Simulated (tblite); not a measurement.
**IPEA1-xTB run of [AlBrF3]− (SMILES [F][Al-]([F])([F])[Br])**

What is the vertical ionisation energy of [AlBrF3]− at IPEA1-xTB? 

The results are computed with tblite 0.8.0.

12 further runs of the same task are left out: 12 set aside as unsound or not needed.

## (1) Starting point

[AlBrF3]−: 5 atoms, total charge -1, spin state singlet. As SMILES, `[F][Al-]([F])([F])[Br]`. Geometry: a GFN2-xTB relaxation, a rough one for these elements and not checked as a minimum.

Bond lengths: F1–Al2 1.680 Å, Al2–F3 1.680 Å, Al2–F4 1.680 Å, Al2–Br5 2.297 Å. Angles: F1–Al2–F3 110.4°, F1–Al2–F4 110.4°, F1–Al2–Br5 108.6°, F3–Al2–F4 110.4°, F3–Al2–Br5 108.6°, F4–Al2–Br5 108.5°.

## (2) Energy and forces at IPEA1-xTB

The input, calc.py:

```python
import json
import numpy as np
from tblite.interface import Calculator
from tblite.interface import symbols_to_numbers

geometry = """
F      0.926690    -0.537590     1.357230
Al    -0.034020    -0.127950     0.041460
F     -1.656600    -0.137490     0.476370
F      0.236090    -1.189090    -1.232540
Br     0.527840     1.992120    -0.642520
"""
lines = [l.split() for l in geometry.strip().splitlines()]
symbols = [l[0] for l in lines]
numbers = np.array(symbols_to_numbers(symbols))
positions = np.array([l[1:4] for l in lines], float) / 0.5291772

calc = Calculator("IPEA1-xTB", numbers, positions, charge=-1, uhf=0)
calc.set("accuracy", 0.1)
calc.add("spin-polarization", 1.0)
sp = calc.singlepoint()

print(f"Energy: {sp.get('energy'):.8f} Eh")
eps = np.atleast_2d(sp.get("orbital-energies")) * 27.211386
occ = np.atleast_2d(sp.get("orbital-occupations"))
filled = occ.sum(axis=0) if eps.shape[0] == 1 else occ[0]
homo = np.nonzero(filled > 0.5)[0].max()
print(f"HOMO {eps[0, homo]:.4f} eV")
if homo + 1 < eps.shape[1]:
    print(f"LUMO {eps[0, homo + 1]:.4f} eV, gap {eps[0, homo + 1] - eps[0, homo]:.4f} eV")
mu = sp.get("dipole") * 2.541746
print(f"|mu|: {np.linalg.norm(mu):.4f} D, components " + " ".join(f"{c:.4f}" for c in mu))
q = sp.get("charges")
g = sp.get("gradient")
print("atom     charge      dE/dx        dE/dy        dE/dz   (Eh/bohr)")
for i, s in enumerate(symbols):
    print(f"{s:<2}{i + 1:<3} {q[i]:9.4f} {g[i, 0]:12.7f} {g[i, 1]:12.7f} {g[i, 2]:12.7f}")
print(f"gradient norm {np.linalg.norm(g):.6f} Eh/bohr")
out = {k: np.asarray(sp.get(k)).tolist() for k in ("energy", "gradient", "charges", "dipole", "orbital-energies", "orbital-occupations")}
out.update(symbols=symbols, positions=(positions * 0.529177210903).tolist())
json.dump(out, open("results.json", "w"))
```

Started as:

```sh
$ python calc.py
```

Log:

```text
------------------------------------------------------------
  cycle        total energy    energy error   density error
------------------------------------------------------------
      1     -21.98686489827  -2.2015973E+01   3.8520405E-01
      2     -22.02950632784  -4.2641430E-02   2.2279815E-01
      3     -22.01851006725   1.0996261E-02   6.7466734E-02
      4     -22.03524770186  -1.6737635E-02   2.0183700E-02
      5     -22.03571123480  -4.6353294E-04   8.1955641E-03
      6     -22.03601842255  -3.0718776E-04   1.5122153E-03
      7     -22.03602431265  -5.8900973E-06   1.0147800E-03
      8     -22.03602893177  -4.6191141E-06   2.5344511E-05
      9     -22.03602893471  -2.9424108E-09   4.6015505E-07
------------------------------------------------------------

 total:                                   0.014 sec
Energy: -22.03602893 Eh
HOMO -7.9703 eV
LUMO -0.3164 eV, gap 7.6539 eV
|mu|: 0.2709 D, components -0.0673 -0.2492 0.0824
atom     charge      dE/dx        dE/dy        dE/dz   (Eh/bohr)
F 1     -0.3781    0.0029010    0.0032586    0.0011923
Al2      0.2616   -0.0052939   -0.0199354    0.0064488
F 3     -0.3781   -0.0020182    0.0040152   -0.0004798
F 4     -0.3782    0.0015874    0.0020447   -0.0037198
Br5     -0.1271    0.0028238    0.0106169   -0.0034414
gradient norm 0.025710 Eh/bohr
```

Run time: 0.33 s. Hardware: 1 thread of Intel Xeon at 2.50GHz (Skylake/Cascade Lake), shared host.

## (3) Doublet neutral AlBrF3 at the same level

The input, xtb_job.py:

```python
import json
import numpy as np
from tblite.interface import Calculator

symbols = ["F", "Al", "F", "F", "Br"]
numbers = np.array([9, 13, 9, 9, 35])
positions = np.array([  # bohr
    [1.751190, -1.015898, 2.564793],
    [-0.064288, -0.241790, 0.078348],
    [-3.130520, -0.259818, 0.900209],
    [0.446145, -2.247054, -2.329163],
    [0.997473, 3.764561, -1.214187],
])

calc = Calculator("IPEA1-xTB", numbers, positions, charge=0, uhf=1)
calc.set("accuracy", 0.1)
calc.add("spin-polarization", 1.0)
sp = calc.singlepoint()

print(f"Total energy: {sp.get('energy') * 627.5095:.8f} kcal/mol")
eps = np.atleast_2d(sp.get("orbital-energies")) * 27.211386
occ = np.atleast_2d(sp.get("orbital-occupations"))
filled = occ.sum(axis=0) if eps.shape[0] == 1 else occ[0]
homo = np.nonzero(filled > 0.5)[0].max()
print(f"HOMO {eps[0, homo]:.4f} eV")
if homo + 1 < eps.shape[1]:
    print(f"LUMO {eps[0, homo + 1]:.4f} eV, gap {eps[0, homo + 1] - eps[0, homo]:.4f} eV")
mu = sp.get("dipole") * 2.541746
print(f"Dipole moment: {np.linalg.norm(mu):.4f} D, components " + " ".join(f"{c:.4f}" for c in mu))
q = sp.get("charges")
g = sp.get("gradient")
print("atom     charge      dE/dx        dE/dy        dE/dz   (Eh/bohr)")
for i, s in enumerate(symbols):
    print(f"{s:<2}{i + 1:<3} {q[i]:9.4f} {g[i, 0]:12.7f} {g[i, 1]:12.7f} {g[i, 2]:12.7f}")
print(f"gradient norm {np.linalg.norm(g):.6f} Eh/bohr")
out = {k: np.asarray(sp.get(k)).tolist() for k in ("energy", "gradient", "charges", "dipole", "orbital-energies", "orbital-occupations")}
out.update(symbols=symbols, positions=(positions * 0.529177210903).tolist())
json.dump(out, open("results.json", "w"))
```

Started as:

```sh
$ python xtb_job.py
```

Log:

```text
------------------------------------------------------------
  cycle        total energy    energy error   density error
------------------------------------------------------------
      1     -21.35559645313  -2.1384704E+01   4.4852907E-01
      2     -21.46716969823  -1.1157325E-01   2.6983904E-01
      3     -21.46572142628   1.4482720E-03   2.4508107E-01
      4     -21.51502951607  -4.9308090E-02   1.6379279E-01
      5     -21.55355105669  -3.8521541E-02   1.4462285E-01
      6     -21.59835275698  -4.4801700E-02   8.1252223E-02
      7     -21.59495556468   3.3971923E-03   8.7750308E-02
      8     -21.61433240629  -1.9376842E-02   3.8769824E-02
      9     -21.60696625213   7.3661542E-03   5.9962995E-02
     10     -21.61688123585  -9.9149837E-03   2.5422968E-02
     11     -21.61852282402  -1.6415882E-03   1.2140990E-02
     12     -21.61812269343   4.0013059E-04   1.6326285E-02
     13     -21.61899832844  -8.7563501E-04   2.3017624E-04
     14     -21.61899685996   1.4684799E-06   7.0212545E-04
     15     -21.61899836676  -1.5068004E-06   1.6217092E-04
     16     -21.61899845017  -8.3403922E-08   1.5008790E-05
     17     -21.61899845053  -3.6468961E-10   8.6161832E-06
     18     -21.61899845061  -7.7410078E-11   6.7933922E-06
     19     -21.61899845076  -1.4584955E-10   1.1054890E-06
------------------------------------------------------------

 total:                                   0.026 sec
Total energy: -13566.12690833 kcal/mol
HOMO -14.7452 eV
LUMO -6.5165 eV, gap 8.2287 eV
Dipole moment: 2.0298 D, components 0.4958 1.8736 -0.6032
atom     charge      dE/dx        dE/dy        dE/dz   (Eh/bohr)
F 1     -0.2148    0.0073490   -0.0043613    0.0108117
Al2      0.5172    0.0033105    0.0125109   -0.0040280
F 3     -0.2148   -0.0131960   -0.0011812    0.0038102
F 4     -0.2148    0.0018554   -0.0095258   -0.0097634
Br5      0.1272    0.0006811    0.0025574   -0.0008304
gradient norm 0.027584 Eh/bohr
```

It took 0.37 s on 1 thread of Intel Xeon at 2.50GHz (Skylake/Cascade Lake), shared host.

## (4) Summary of results

At IPEA1-xTB:

```
                                                     quantity         value
                              singlet [AlBrF3]−: total energy  -22.03603 Eh
                               singlet [AlBrF3]−: HOMO energy      -7.97 eV
                               singlet [AlBrF3]−: LUMO energy      -0.32 eV
                             singlet [AlBrF3]−: HOMO–LUMO gap       7.65 eV
                  singlet [AlBrF3]−: largest force on an atom    1.111 eV/Å
                         doublet neutral AlBrF3: total energy  -21.61900 Eh
                        doublet neutral AlBrF3: dipole moment        2.03 D
doublet neutral AlBrF3: HOMO energy (as the program lists it)     -14.75 eV
doublet neutral AlBrF3: LUMO energy (as the program lists it)      -6.52 eV
             doublet neutral AlBrF3: largest force on an atom    0.709 eV/Å
          vertical detachment energy (to the doublet neutral)     11.348 eV
```

In words: The vertical ionisation energy comes to 11.35 eV (1095 kJ/mol). The largest force (singlet [AlBrF3]−) is 1.11 eV/Å: the shape isn't a stationary point for this species at this level. xTB total energies overstate such differences by several eV unless an empirical shift is taken off; none is applied here. Mulliken charges (doublet neutral AlBrF3) run from -0.21 on F3 to +0.52 on Al2.
